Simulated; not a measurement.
**BeP3Pd: one candidate structure**

Aim: relax BeP3Pd from this start, tetragonal perovskite type (P4mm, No. 99), and see where it ends.

Program: an electronic-structure code. Level of theory: DFT PBE, scalar-relativistic, plane waves, PAW. These are calculated values, not measurements.

### Step 1. The system as given

It takes space group P4mm (No. 99, tetragonal). The conventional cell has a = 3.967 Å, b = 3.967 Å, c = 4.016 Å, α = 90.00°, β = 90.00°, γ = 90.00°. Be (site symmetry 4mm) is surrounded by 12 P at 2.78 to 2.87 Å. P (site symmetry 4mm) has 2 Pd at 1.85 to 2.17 Å in its first shell of neighbours. Around P (site symmetry 2mm) lie 2 Pd at 1.99 Å and 4 Be at 2.78 to 2.87 Å. Around Pd (site symmetry 4mm) lie 6 P at 1.85 to 2.17 Å.

Structure file:

```xyz
5
Lattice="3.9667 0.0000 0.0000 0.0000 3.9667 0.0000 0.0000 0.0000 4.0164" Properties=species:S:1:pos:R:3 pbc="T T T"
Be    0.0000    0.0000    0.0000
P     1.9833    1.9833    3.9160
P     0.0000    1.9833    1.9479
P     1.9833    0.0000    1.9479
Pd    1.9833    1.9833    2.0684
```

This is candidate A: tetragonal perovskite type (P4mm, No. 99).

### Step 2. Probe: one point at the start (candidate A)

input.yaml reads:

```yaml
crystal:
  lattice:
    - [3.9666812564, 0.0, 0.0]
    - [0.0, 3.9666812564, 0.0]
    - [0.0, 0.0, 4.0163890416]
  atoms:
    - { symbol: Be, position: [0.0, 0.0, 0.0] }
    - { symbol: P, position: [0.5, 0.5, 0.975] }
    - { symbol: P, position: [0.0, 0.5, 0.485] }
    - { symbol: P, position: [0.5, 0.0, 0.485] }
    - { symbol: Pd, position: [0.5, 0.5, 0.515] }
basis:
  ecutwfc: 420
kpoints:
  mp_grid: { grid: [4, 4, 4] }
hamiltonian:
  xc: pbe
scf:
  occupations: { method: gaussian, width: 0.1 }
  lower_state_search: "off"
output:
  forces: true
  stress: true
  eigenvalues: true
```

On the command line:

```bash
$ dft run input.yaml --threads 1 --pin off --max-ram 2560MiB --backend cpu --events-out ev --progress --plain --runs-dir out
```

Output, cut to the lines that bear on the results:

```text
[...]
SCF converged after 7 iterations
Free energy (F): -9318.153113 eV
[...]
E sigma→0 (E₀):  -9318.143440 eV
Entropy (-TS):   -0.019347 eV (-3.869 meV/atom)
Fermi energy:    14.261892 eV
[...]
--- Forces (eV/Å), atoms counted from 1 ---
  atom   1  Be     0.00000000     0.00000000     0.62354925
  atom   2  P      0.00000000    -0.00000000     9.58815519
  atom   3  P     -0.00000000     0.00000000    -2.36487791
  atom   4  P     -0.00000000     0.00000000    -2.36487791
  atom   5  Pd    -0.00000000     0.00000000    -5.48175703
[...]
--- Stress (GPa, compression-positive) ---
       97.865648      -0.000000       0.000000
       -0.000000      97.865648      -0.000000
        0.000000      -0.000000     109.865619
  P = ⅓ Tr σ = 101.8656 GPa (1018.656 kbar)
--- Band table (eV; the first three rows and the last of 18) ---
  k-point 0: bands = ["-74.7450", "-40.7662", "-40.7123", "-40.7123", "-1.9772", "0.8811", "0.9601", "5.6618", "5.6618", "5.7898", "7.6457", "7.7129", "7.7129", "11.1308", "11.4560", "12.6642", "13.7989", "13.8565", "13.8565", "15.3258", "15.3258", "15.6063", "20.1832"]
[...]
```

Run time: 2.9 s. Hardware: 1 thread of Arm Neoverse V2, shared host; peak memory 0.32 GiB.

The probe gives pressure 101.9 GPa, largest force 9.59 eV/Å, gap on this mesh none (metal). With stress or forces this large, a rough relaxation on a coarse mesh goes ahead of the careful one.

### Step 3. Rough relaxation on the coarse mesh (candidate A)

input.yaml: that of step 2 with these lines changed.

```diff
@@ -24 +24,6 @@
   eigenvalues: true
+relax:
+  adjacent_minimum: "off"
+  f_tol: 0.04
+  max_steps: 70
+  cell: { stress_tol: 0.4 }
```

On the command line:

```bash
$ dft run input.yaml --threads 1 --pin off --max-ram 2560MiB --backend cpu --events-out ev --progress --plain --runs-dir out
```

Output:

```text
Warning: RAYON_NUM_THREADS=1 ignored (pool sized by the plan → 1); use --threads N
Engine: dft, aarch64-unknown-linux-gnu
Pseudopotentials: kind: paw
Pseudopotential: Be, paw, valence charge 2, recommended cutoff 420 eV (normal), Be.paw
Pseudopotential: P, paw, valence charge 5, recommended cutoff 420 eV (normal), P.paw
Pseudopotential: Pd, paw, valence charge 18, recommended cutoff 420 eV (normal), Pd.paw
Functional definition: PBE
  parameter kappa = 0.804
  parameter beta = 0.06672455060314922
  exchange = pbe_x(kappa = kappa, mu = beta*pi^2/3)
  correlation = pbe_c(beta = beta)
Crystal: 5 atoms, lattice volume = 63.196 Å³
Basis set: ecut = 420 eV, 1237 PW (Γ), exchange–correlation on 54×54×54 points (8 copies of the dense FFT grid, shifted against one another)
Bands: 23, of which v1, the nominal top of the filled ones, is band 18 counted from 1 (17 counted from 0)
Symmetry: 8 space group operations
Space group: P4mm (ITA 99), of the structure as read, at distance tolerance 4.0e-5 Å
k-points: 18 of 64 (time reversal used)
Non-local potential: Be, projectors of the file, l = 0: 2, l = 1: 2, l = 2: 1
Non-local potential: P, projectors of the file, l = 0: 2, l = 1: 2, l = 2: 2
Non-local potential: Pd, projectors of the file, l = 0: 2, l = 1: 2, l = 2: 2, l = 3: 1
PAW form: soft (Blöchl's): semilocal exchange-correlation on the pseudo side does not see the compensation charge
PAW one-centre angular grid: Be, 110 points (default); XC on 64 Gauss nodes
PAW one-centre angular grid: P, 110 points (default); XC on 64 Gauss nodes
PAW one-centre angular grid: Pd, 590 points (default); XC on 64 Gauss nodes
Initial density: superposition of atomic densities (neutral atoms: chi_scale 0, normalization atom), corrected by the library's trained network
Initial wavefunctions: pseudopotential atomic-orbital guess
Functional: x = pbe(κ = 0.804, μ = 0.2195149727645171), c = pbe(β = 0.06672455060314922)
SCF iter   1: F=—  HF=-9318.185583 eV  |F-HF|=—  |Δ(HF+E_count)|=         —  Δρ=1.34e-2  dr2=1.21e-1  ethr=1.77e-3  ⟨swp⟩=7.3  Hψ=2232  notcnv=0
preconditioner: auto → Kerker (q_TF=auto, 2.472 Å⁻¹)  [metal: Δε(μ)=0.079 eV  Ē_g=9.904 eV  σ=0.100 eV  W_gap=0.41  n_scr=18 (ndim 8)  ℏωp=24.3 eV  f_vac=0.000  D(μ)=3.79/eV (n_scr^D=32)]
SCF iter   2: F=—  HF=-9318.156197 eV  |F-HF|=—  |Δ(HF+E_count)|=   2.94e-2  Δρ=4.43e-3  dr2=1.35e-2  ethr=3.47e-4  ⟨swp⟩=2.1  Hψ=807  notcnv=0  defer=2
SCF iter   3: F=—  HF=-9318.153888 eV  |F-HF|=—  |Δ(HF+E_count)|=   2.31e-3  Δρ=2.20e-3  dr2=3.85e-3  ethr=3.86e-5  ⟨swp⟩=1.0  Hψ=402  notcnv=0  defer=2
SCF iter   4: F=—  HF=-9318.153001 eV  |F-HF|=—  |Δ(HF+E_count)|=   8.88e-4  Δρ=3.68e-4  dr2=1.09e-4  ethr=1.10e-5  ⟨swp⟩=2.2  Hψ=520  notcnv=0  defer=2
SCF iter   5: F=—  HF=-9318.152987 eV  |F-HF|=—  |Δ(HF+E_count)|=   1.39e-5  Δρ=1.21e-4  dr2=9.23e-6  ethr=3.12e-7  ⟨swp⟩=2.2  Hψ=607  notcnv=0  defer=2
SCF iter   6: F=—  HF=-9318.153113 eV  |F-HF|=—  |Δ(HF+E_count)|=   1.27e-4  Δρ=2.61e-5  dr2=5.50e-7  ethr=2.64e-8  ⟨swp⟩=2.5  Hψ=639  notcnv=0  defer=2
SCF iter   7: F=-9318.153113 eV  HF=-9318.153113 eV  |F-HF|=1.16e-8  |Δ(HF+E_count)|=   4.68e-8  Δρ=7.36e-6  dr2=3.20e-8  ethr=2.86e-10  ⟨swp⟩=8.2  Hψ=1852  notcnv=0
SCF 1 converged in 7 iterations: F = -9318.153113 eV  dr2 = 3.20e-8
relax step   1: F+E_penalty+E_count = -9318.15311322 eV  Δ(F+E_penalty+E_count) = +0.000e0 eV  max|allowed force component| = 9.588e0 eV/Å  Δτ_max = 0.0000 Å  P = +101.866 GPa  Ω = 63.196 Å³  (7 SCF iters, dr2 threshold 1.00e-7 eV, accepted)
Crystal: 5 atoms, lattice volume = 72.840 Å³
Basis set: ecut = 420 eV, 1383 PW (Γ), exchange–correlation on 54×54×54 points (8 copies of the dense FFT grid, shifted against one another)
Initial density: handed on by an earlier stage of this run
Initial wavefunctions: those handed on with the density
SCF iter   1: F=—  HF=-9323.487736 eV  |F-HF|=—  |Δ(HF+E_count)|=         —  Δρ=2.57e-2  dr2=1.17e0  ethr=3.10e-3  ⟨swp⟩=8.2  Hψ=2260  notcnv=0
preconditioner: auto → Kerker (q_TF=auto, 2.415 Å⁻¹)  [metal: Δε(μ)=0.038 eV  Ē_g=8.982 eV  σ=0.100 eV  W_gap=0.20  n_scr=18 (ndim 8)  ℏωp=22.6 eV  f_vac=0.000  D(μ)=3.38/eV (n_scr^D=26)]
SCF iter   2: F=—  HF=-9323.302743 eV  |F-HF|=—  |Δ(HF+E_count)|=   1.85e-1  Δρ=1.25e-2  dr2=2.75e-1  ethr=3.10e-3  ⟨swp⟩=1.8  Hψ=586  notcnv=0  defer=5
SCF iter   3: F=—  HF=-9323.244277 eV  |F-HF|=—  |Δ(HF+E_count)|=   5.85e-2  Δρ=2.49e-3  dr2=7.48e-3  ethr=7.85e-4  ⟨swp⟩=3.1  Hψ=678  notcnv=0  defer=9
SCF iter   4: F=—  HF=-9323.242359 eV  |F-HF|=—  |Δ(HF+E_count)|=   1.92e-3  Δρ=6.67e-4  dr2=3.95e-4  ethr=2.14e-5  ⟨swp⟩=2.2  Hψ=678  notcnv=0  defer=9
SCF iter   5: F=—  HF=-9323.242571 eV  |F-HF|=—  |Δ(HF+E_count)|=   2.12e-4  Δρ=1.66e-4  dr2=1.85e-5  ethr=1.13e-6  ⟨swp⟩=2.3  Hψ=686  notcnv=0  defer=9
SCF iter   6: F=—  HF=-9323.242572 eV  |F-HF|=—  |Δ(HF+E_count)|=   6.13e-7  Δρ=4.40e-5  dr2=1.28e-6  ethr=5.29e-8  ⟨swp⟩=2.4  Hψ=664  notcnv=0  defer=9
SCF iter   7: F=-9323.242572 eV  HF=-9323.242572 eV  |F-HF|=4.15e-8  |Δ(HF+E_count)|=   4.05e-8  Δρ=1.25e-5  dr2=1.13e-7  ethr=1.43e-9  ⟨swp⟩=9.4  Hψ=1964  notcnv=0
SCF 2 converged in 7 iterations: F = -9323.242572 eV  dr2 = 1.13e-7
relax step   2: F+E_penalty+E_count = -9323.24257198 eV  Δ(F+E_penalty+E_count) = -5.089e0 eV  max|allowed force component| = 2.500e0 eV/Å  Δτ_max = 0.0781 Å  P = +50.724 GPa  Ω = 72.840 Å³  energy of the carried Pulay correction = -4.408e-3 eV  (7 SCF iters, dr2 threshold 5.00e-7 eV, accepted)
Crystal: 5 atoms, lattice volume = 82.921 Å³
Basis set: ecut = 420 eV, 1631 PW (Γ), exchange–correlation on 54×54×54 points (8 copies of the dense FFT grid, shifted against one another)
iter 1 solved again at ethr=2.36e-3 eV; its pass at ethr=3.10e-3 eV (dr2=8.25e-1 eV) is discarded
SCF iter   1: F=—  HF=-9327.188097 eV  |F-HF|=—  |Δ(HF+E_count)|=         —  Δρ=2.47e-2  dr2=8.34e-1  ethr=2.36e-3  ⟨swp⟩=1.0  Hψ=2885  notcnv=0
preconditioner: auto → Kerker (q_TF=auto, 2.363 Å⁻¹)  [metal: Δε(μ)=0.076 eV  Ē_g=8.142 eV  σ=0.100 eV  W_gap=0.37  n_scr=18 (ndim 8)  ℏωp=21.2 eV  f_vac=0.000  D(μ)=2.49/eV (n_scr^D=18)]
SCF iter   2: F=—  HF=-9327.037304 eV  |F-HF|=—  |Δ(HF+E_count)|=   1.51e-1  Δρ=1.44e-2  dr2=2.19e-1  ethr=2.36e-3  ⟨swp⟩=2.6  Hψ=635  notcnv=0
SCF iter   3: F=—  HF=-9326.989538 eV  |F-HF|=—  |Δ(HF+E_count)|=   4.78e-2  Δρ=6.54e-3  dr2=6.45e-2  ethr=6.25e-4  ⟨swp⟩=2.2  Hψ=834  notcnv=0  defer=13
SCF iter   4: F=—  HF=-9326.976999 eV  |F-HF|=—  |Δ(HF+E_count)|=   1.25e-2  Δρ=1.54e-3  dr2=2.47e-3  ethr=1.84e-4  ⟨swp⟩=2.1  Hψ=658  notcnv=0  defer=13
SCF iter   5: F=—  HF=-9326.976635 eV  |F-HF|=—  |Δ(HF+E_count)|=   3.65e-4  Δρ=5.53e-4  dr2=5.88e-4  ethr=7.06e-6  ⟨swp⟩=2.3  Hψ=626  notcnv=0  defer=13
SCF iter   6: F=—  HF=-9326.976562 eV  |F-HF|=—  |Δ(HF+E_count)|=   7.21e-5  Δρ=1.82e-4  dr2=4.32e-5  ethr=1.68e-6  ⟨swp⟩=2.1  Hψ=538  notcnv=0  defer=13
SCF iter   7: F=—  HF=-9326.976756 eV  |F-HF|=—  |Δ(HF+E_count)|=   1.94e-4  Δρ=6.72e-5  dr2=7.12e-6  ethr=1.24e-7  ⟨swp⟩=2.2  Hψ=599  notcnv=0  defer=13
SCF iter   8: F=-9326.976755 eV  HF=-9326.976755 eV  |F-HF|=1.33e-7  |Δ(HF+E_count)|=   9.98e-7  Δρ=1.65e-5  dr2=3.11e-7  ethr=1.43e-9  ⟨swp⟩=7.9  Hψ=2099  notcnv=0
the search or the solves at the SCF's close seem to have found levels that the self-consistency loop had missed (the run counts 1). By its estimate they hold under 1e-12 electrons; where the run keeps them, the occupations were computed again with them
SCF 3 converged in 8 iterations: F = -9326.976755 eV  dr2 = 3.11e-7
relax step   3: F+E_penalty+E_count = -9326.97675510 eV  Δ(F+E_penalty+E_count) = -3.734e0 eV  max|allowed force component| = 4.125e0 eV/Å  Δτ_max = 0.1685 Å  P = +17.113 GPa  Ω = 82.921 Å³  energy of the carried Pulay correction = -8.400e-3 eV  (8 SCF iters, dr2 threshold 5.00e-7 eV, accepted)
[... from here on, the SCF cycles and remarks between the steps are left out ...]
relax step   4: F+E_penalty+E_count = -9329.27129570 eV  Δ(F+E_penalty+E_count) = -2.295e0 eV  max|allowed force component| = 2.424e0 eV/Å  Δτ_max = 0.1951 Å  P = +2.288 GPa  Ω = 88.055 Å³  energy of the carried Pulay correction = -1.023e-2 eV  (8 SCF iters, dr2 threshold 5.00e-7 eV, accepted)
relax step   5: F+E_penalty+E_count = -9330.57510469 eV  Δ(F+E_penalty+E_count) = -1.304e0 eV  max|allowed force component| = 1.862e0 eV/Å  Δτ_max = 0.1964 Å  P = -0.915 GPa  Ω = 89.705 Å³  energy of the carried Pulay correction = -1.080e-2 eV  (7 SCF iters, dr2 threshold 5.00e-7 eV, accepted)
relax step   6: F+E_penalty+E_count = -9331.28321758 eV  Δ(F+E_penalty+E_count) = -7.081e-1 eV  max|allowed force component| = 9.792e-1 eV/Å  Δτ_max = 0.1937 Å  P = -1.026 GPa  Ω = 90.256 Å³  energy of the carried Pulay correction = -1.098e-2 eV  (9 SCF iters, dr2 threshold 5.00e-7 eV, accepted)
relax step   7: F+E_penalty+E_count = -9331.51209864 eV  Δ(F+E_penalty+E_count) = -2.289e-1 eV  max|allowed force component| = 6.008e-1 eV/Å  Δτ_max = 0.1974 Å  P = -0.660 GPa  Ω = 91.126 Å³  energy of the carried Pulay correction = -1.127e-2 eV  (8 SCF iters, dr2 threshold 5.00e-7 eV, accepted)
relax step   8: F+E_penalty+E_count = -9331.63874408 eV  Δ(F+E_penalty+E_count) = -1.266e-1 eV  max|allowed force component| = 2.691e-1 eV/Å  Δτ_max = 0.1955 Å  P = -0.930 GPa  Ω = 91.839 Å³  energy of the carried Pulay correction = -1.151e-2 eV  (8 SCF iters, dr2 threshold 5.00e-7 eV, accepted)
relax step   9: F+E_penalty+E_count = -9331.67026403 eV  Δ(F+E_penalty+E_count) = -3.152e-2 eV  max|allowed force component| = 1.957e-1 eV/Å  Δτ_max = 0.1414 Å  P = -1.317 GPa  Ω = 91.928 Å³  energy of the carried Pulay correction = -1.154e-2 eV  (7 SCF iters, dr2 threshold 5.00e-7 eV, accepted)
relax step  10: F+E_penalty+E_count = -9331.67569024 eV  Δ(F+E_penalty+E_count) = -5.426e-3 eV  max|allowed force component| = 8.519e-2 eV/Å  Δτ_max = 0.0407 Å  P = +1.414 GPa  Ω = 89.472 Å³  energy of the carried Pulay correction = -1.072e-2 eV  (8 SCF iters, dr2 threshold 5.00e-7 eV, accepted)
relax step  11: F+E_penalty+E_count = -9331.68108031 eV  Δ(F+E_penalty+E_count) = -5.390e-3 eV  max|allowed force component| = 1.143e-2 eV/Å  Δτ_max = 0.0068 Å  P = -0.033 GPa  Ω = 90.636 Å³  energy of the carried Pulay correction = -1.111e-2 eV  (7 SCF iters, dr2 threshold 5.00e-7 eV, accepted)
relax step  12: F+E_penalty+E_count = -9331.77126727 eV  Δ(F+E_penalty+E_count) = -9.019e-2 eV  max|allowed force component| = 1.332e-2 eV/Å  Δτ_max = 0.0000 Å  P = +1.520 GPa  Ω = 90.636 Å³  stress off target by 2.11e0 GPa  SCF on the basis re-selected at this cell (its energy is not comparable with the rows above)  (8 SCF iters)
relax step  13: F+E_penalty+E_count = -9331.77896638 eV  Δ(F+E_penalty+E_count) = -7.699e-3 eV  max|allowed force component| = 4.039e-2 eV/Å  Δτ_max = 0.0091 Å  P = +0.342 GPa  Ω = 91.890 Å³  energy of the carried Pulay correction = -2.580e-4 eV  (7 SCF iters, dr2 threshold 5.00e-7 eV, accepted)
relax step  14: F+E_penalty+E_count = -9331.77926485 eV  Δ(F+E_penalty+E_count) = -2.985e-4 eV  max|allowed force component| = 4.345e-2 eV/Å  Δτ_max = 0.0088 Å  P = -0.051 GPa  Ω = 92.367 Å³  energy of the carried Pulay correction = -3.705e-4 eV  (6 SCF iters, dr2 threshold 5.00e-7 eV, accepted)
relax step  15: F+E_penalty+E_count = -9331.77960201 eV  Δ(F+E_penalty+E_count) = -3.372e-4 eV  max|allowed force component| = 1.829e-3 eV/Å  Δτ_max = 0.0050 Å  P = -0.007 GPa  Ω = 92.306 Å³  energy of the carried Pulay correction = -3.579e-4 eV  (6 SCF iters, dr2 threshold 1.18e-7 eV, accepted)
iter 1 solved again at ethr=2.43e-6 eV; its pass at ethr=3.10e-3 eV (dr2=8.51e-4 eV) is discarded
SCF iter   1: F=—  HF=-9331.779628 eV  |F-HF|=—  |Δ(HF+E_count)|=         —  Δρ=9.10e-5  dr2=2.63e-7  ethr=2.43e-6  ⟨swp⟩=3.1  Hψ=3523  notcnv=0
eigensolver tolerance schedule: the retry pair's looser diagonalisation over-reported the residual by 3237.80 of it (diagonalisation noise at an unbounded share of the residual, at the tolerance the schedule requests for it); recorded, not acted on — ethr = c·dr2/N_el stays at c = 1.0e-1
preconditioner: auto → LDOS  [metal: Δε(μ)=0.059 eV  Ē_g=7.877 eV  σ=0.100 eV  W_gap=0.32  n_scr=18 (ndim 8)  ℏωp=20.1 eV  f_vac=0.068  D(μ)=5.04/eV (n_scr^D=48)  β→1.0]
SCF iter   2: F=—  HF=-9331.779938 eV  |F-HF|=—  |Δ(HF+E_count)|=   3.10e-4  Δρ=1.20e-5  dr2=1.21e-7  ethr=7.51e-10  ⟨swp⟩=3.0  Hψ=871  notcnv=0
SCF iter   3: F=—  HF=-9331.779938 eV  |F-HF|=—  |Δ(HF+E_count)|=   6.49e-8  Δρ=4.69e-6  dr2=1.78e-8  ethr=3.44e-10  ⟨swp⟩=2.0  Hψ=701  notcnv=0
SCF iter   4: F=—  HF=-9331.779938 eV  |F-HF|=—  |Δ(HF+E_count)|=   4.90e-8  Δρ=1.98e-6  dr2=4.40e-9  ethr=5.09e-11  ⟨swp⟩=2.2  Hψ=645  notcnv=0
SCF iter   5: F=-9331.779938 eV  HF=-9331.779938 eV  |F-HF|=5.60e-10  |Δ(HF+E_count)|=   1.42e-9  Δρ=1.44e-6  dr2=2.82e-9  ethr=9.14e-12  ⟨swp⟩=6.6  Hψ=1835  notcnv=0
SCF 16 converged in 5 iterations: F = -9331.779938 eV  dr2 = 2.82e-9
relax step  16: F+E_penalty+E_count = -9331.77993785 eV  Δ(F+E_penalty+E_count) = -3.358e-4 eV  max|allowed force component| = 1.795e-3 eV/Å  Δτ_max = 0.0000 Å  P = -0.013 GPa  Ω = 92.306 Å³  stress off target by 1.37e-2 GPa  SCF on the basis re-selected at this cell (its energy is not comparable with the rows above)  (5 SCF iters)
basis re-selected at this cell: Δ(F+E_penalty+E_count) = -3.358e-4 eV, ΔP = -0.005 GPa vs the last step (what re-selecting the basis moved, of the pressure what is left beyond the Pulay correction that the steps carried, after the strain that the cell walked since its last selection, with what the two solves' SCF thresholds leave and, on support functions, any second-order correction that the steps lacked; it is no measure of the basis error at this ecutwfc). This SCF's stress stands 1.37e-2 GPa from its target on what of the cell is left free (relax.cell.stress_tol is 4.00e-1 GPa) and its largest allowed force component is 1.79e-3 eV/Å (relax.f_tol is 4.00e-2 eV/Å): within both
SCF converged after 5 iterations
Free energy (F): -9331.779938 eV
Harris-Foulkes:  -9331.779938 eV  (|F-HF|=5.60e-10)
Internal energy: -9331.754715 eV  (E = F + TS)
E sigma→0 (E₀):  -9331.767326 eV
Entropy (-TS):   -0.025223 eV (-5.045 meV/atom)
Fermi energy:    7.547207 eV
--- Per-component energies (eV) ---
  E_band       = -332.710707
  E_kinetic    = 744.183256
  E_local      = -3748.017627  (includes V_loc(G=0)·N_el)
  E_nonlocal   = 323.056663
  E_hartree    = 1557.795520
  E_xc         = -371.700932
  E_vxc        = -413.213496  (∫ρ·V_xc dr)
  E_paw        = -5518.208904  (= ΣΔE_a)
  E_vpaw       = -354.309988  (= ΣTr[D̂ρ^β])
  E_aug_tail   = 0.000215  (compensation charges beyond the density's cutoff)
  E_ewald      = -2318.862907
  E_smearing   = -0.025223  (= −TS)
  E_closure    = -0.000000  (closes the sum)
  Σ components = -9331.779938   (vs F -9331.779938, Δ=0.00e0)
--- Forces (eV/Å), atoms counted from 1 ---
  atom   1  Be     0.00000000     0.00000000     0.00025808
  atom   2  P      0.00000000    -0.00000000    -0.00180574
  atom   3  P     -0.00000000    -0.00000000    -0.00008236
  atom   4  P      0.00000000     0.00000000    -0.00008236
  atom   5  Pd    -0.00000000    -0.00000000     0.00165814
  max |Σ_I F_I| component: 5.42e-5 eV/Å
--- Stress (GPa, compression-positive) ---
       -0.012370       0.000000       0.000000
        0.000000      -0.012370      -0.000000
        0.000000      -0.000000      -0.013728
  P = ⅓ Tr σ = -0.0128 GPa (-0.128 kbar)
--- Band table (eV; the first three rows and the last of 18) ---
  k-point 0: bands = ["-76.8618", "-42.8766", "-42.4889", "-42.4889", "-6.4490", "-1.1036", "-0.7106", "1.2662", "1.2662", "4.6010", "4.6535", "4.6535", "4.7385", "4.8821", "5.1442", "5.9977", "6.1613", "6.1613", "8.6223", "11.0279", "12.0001", "12.0001", "12.1486"]
  k-point 1: bands = ["-76.8618", "-42.8770", "-42.4889", "-42.4889", "-6.3129", "-1.0574", "-0.7331", "1.1331", "1.1331", "2.8118", "4.6666", "4.8777", "4.9482", "4.9482", "5.1601", "6.4037", "6.4037", "7.8362", "8.6597", "10.6938", "10.6938", "10.9043", "12.4612"]
  k-point 2: bands = ["-76.8618", "-42.8774", "-42.4889", "-42.4889", "-6.1644", "-1.0093", "-0.8118", "1.0156", "1.0156", "2.1812", "4.4208", "4.4621", "5.1763", "5.1959", "5.1959", "6.8340", "6.8340", "8.6911", "9.1205", "9.6102", "9.6102", "11.4176", "12.4701"]
  k-point 17: bands = ["-76.8618", "-42.8773", "-42.4893", "-42.4893", "-3.8692", "-3.3503", "-3.3503", "1.2855", "1.2970", "4.1614", "4.1614", "4.7535", "5.0101", "5.0101", "5.1222", "5.2113", "8.9988", "9.2493", "9.6106", "11.1507", "11.1507", "12.7061", "13.0737"]
--- Relaxed structure (14 steps of the walk, 14 accepted, 2 SCFs on fresh bases) ---
  F+E_penalty+E_count = -9331.77993785 eV   max|allowed force component| = 1.795e-3 eV/Å   (the final SCF, on the basis selected at the relaxed cell)
  cell:  # Å, volume = 92.3064 Å³
    - [4.419904020809695, -5.2144311412421466e-33, 1.7371891764840028e-16]
    - [-3.775967378140865e-33, 4.419904020809695, -2.0144486282430866e-32]
    - [1.7589584644239168e-16, -2.0396923454052817e-32, 4.725047470874553]
  atoms:
    - { symbol: Be, position: [6.055891589528014e-17, 1.1990083624668921e-32, 0.3078373728770831] }
    - { symbol: P, position: [0.49999999999999994, 0.5, 1.0564090862920776] }
    - { symbol: P, position: [-4.3499739988011633e-17, 0.5, 0.2638790390187721] }
    - { symbol: P, position: [0.5, 1.2985413506449493e-32, 0.2638790390187721] }
    - { symbol: Pd, position: [0.5, 0.5, 0.5679954627932946] }
```

Wall time 62 s (1 thread of Arm Neoverse V2, shared host); peak memory 0.34 GiB.

Step by step:

| step | energy from step 1 (eV/cell) | largest force component (eV/Å) | pressure (GPa) | volume (Å³) |
| --- | --- | --- | --- | --- |
| 1 | 0.0000 | 9.5881 | 101.87 | 63.20 |
| 2 | -5.0895 | 2.4998 | 50.72 | 72.84 |
| 3 | -8.8236 | 4.1251 | 17.11 | 82.92 |
| 4 | -11.1182 | 2.4237 | 2.29 | 88.06 |
| 5 | -12.4220 | 1.8622 | -0.91 | 89.71 |
| 6 | -13.1301 | 0.9792 | -1.03 | 90.26 |
| 7 | -13.3590 | 0.6008 | -0.66 | 91.13 |
| 8 | -13.4856 | 0.2691 | -0.93 | 91.84 |
| 9 | -13.5172 | 0.1957 | -1.32 | 91.93 |
| 10 | -13.5226 | 0.0852 | 1.41 | 89.47 |
| 11 | -13.5280 | 0.0114 | -0.03 | 90.64 |
| 12 | -13.6182 | 0.0133 | 1.52 | 90.64 |
| 13 | -13.6259 | 0.0404 | 0.34 | 91.89 |
| 14 | -13.6262 | 0.0435 | -0.05 | 92.37 |
| 15 | -13.6265 | 0.0018 | -0.01 | 92.31 |
| 16 | -13.6268 | 0.0018 | -0.01 | 92.31 |

Step 1 is the start. Steps 12, 16 each repeat the geometry before them on a plane-wave basis chosen anew, so the energy can jump there without any move.

|  | before | after | change |
| --- | --- | --- | --- |
| a (Å) | 3.967 | 4.420 | +11.4 % |
| b (Å) | 3.967 | 4.420 | +11.4 % |
| c (Å) | 4.016 | 4.725 | +17.6 % |
| volume (Å³/atom) | 12.64 | 18.46 | +46.1 % |
| shortest distance (Å) | 1.848 | 2.220 | +20.1 % |
| space group (0.01 Å) | P4mm | P4mm | same |

Forces and stress were held to the start's 8 operations: a distortion of lower symmetry was not tested.

[end of part 1 of 3]
